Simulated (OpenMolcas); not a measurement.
**SbNH4 (SMILES [NH2][SbH2]): HF/ANO-RCC-VTZP (DKH2, RICD fitting)**

We compute a single-point energy of SbNH4. 

The calculation is run with OpenMolcas 26.06.

9 further runs of the same task are left out: 3 that didn't finish, 6 set aside as unsound or not needed.

### 1 The molecule

SbNH4 has 6 atoms, charge 0, and is taken as a singlet. SMILES: `[NH2][SbH2]`. One bond was lengthened or shortened from a relaxed shape.

Bond lengths: N1–Sb2 2.039 Å, N1–H3 1.014 Å, N1–H4 1.014 Å, Sb2–H5 1.523 Å, Sb2–H6 1.692 Å. Angles: N1–Sb2–H5 89.6°, N1–Sb2–H6 89.8°, Sb2–N1–H3 110.2°, Sb2–N1–H4 110.4°, H5–Sb2–H6 89.2°, H3–N1–H4 105.5°.

### 2 A single-point energy at HF/ANO-RCC-VTZP (DKH2, RICD fitting)

File geom.xyz:

```xyz
6

N     -0.309703    -0.855663    -0.092157
Sb     0.645287     0.945717    -0.100527
H      0.033087    -1.436763    -0.849007
H     -0.094953    -1.364673     0.757963
H     -0.187150     1.370540    -1.302940
H     -0.548993     1.576847     0.918723
```

File run.input:

```
&GATEWAY
  COORD=geom.xyz
  BASIS=ANO-RCC-VTZP
  GROUP=Full
  RICD

&SEWARD
  RELATIVISTIC=R02O02
  EXPERT

&SCF
  PRORBITALS=0
```

The run is started by

```sh
$ export MOLCAS_MEM=1860
$ pymolcas run.input > run.log
```

Output:

```text
--- Start Module: gateway ---
[...]
--- Stop Module: gateway /rc=_RC_ALL_IS_WELL_ ---
[...]
--- Start Module: seward ---
[...]
 ###    WARNING:  EXPERT option is ON!                                       ###
 ###############################################################################
               SEWARD will generate:
[...]
      Basis functions          154
--- Stop Module: seward /rc=_RC_ALL_IS_WELL_ ---
[...]
--- Start Module: scf ---
[...]
       Convergence after  11 Iterations
[...]
::    Total SCF energy                              -6533.2803443449
[...]
      Total spin, S                                     0.0000000000
[...]
      Total electronic charge=   62.000000
      Total            charge=   -0.000000
[...]
      Dipole Moment (debye):
      Origin of the operator (angstrom)=    0.5245    0.7378   -0.1002
                   X=  1.2659E+00               Y= -3.1364E-01               Z= -1.7834E-01           Total=  1.3163E+00
      Quadrupole Moment (debye*angstrom):
[...]
--- Stop Module: scf /rc=_RC_ALL_IS_WELL_ ---
[...]
```

Run time: 34 s. Hardware: 1 thread of Intel Xeon Platinum 8488C (Sapphire Rapids), shared host; peak memory 0.37 GiB.

### 3 What came out

Level: HF/ANO-RCC-VTZP (DKH2, RICD fitting).

```
     quantity           value
 total energy  -6533.28034 Eh
  HOMO energy        -9.11 eV
  LUMO energy         1.27 eV
HOMO–LUMO gap        10.37 eV
```
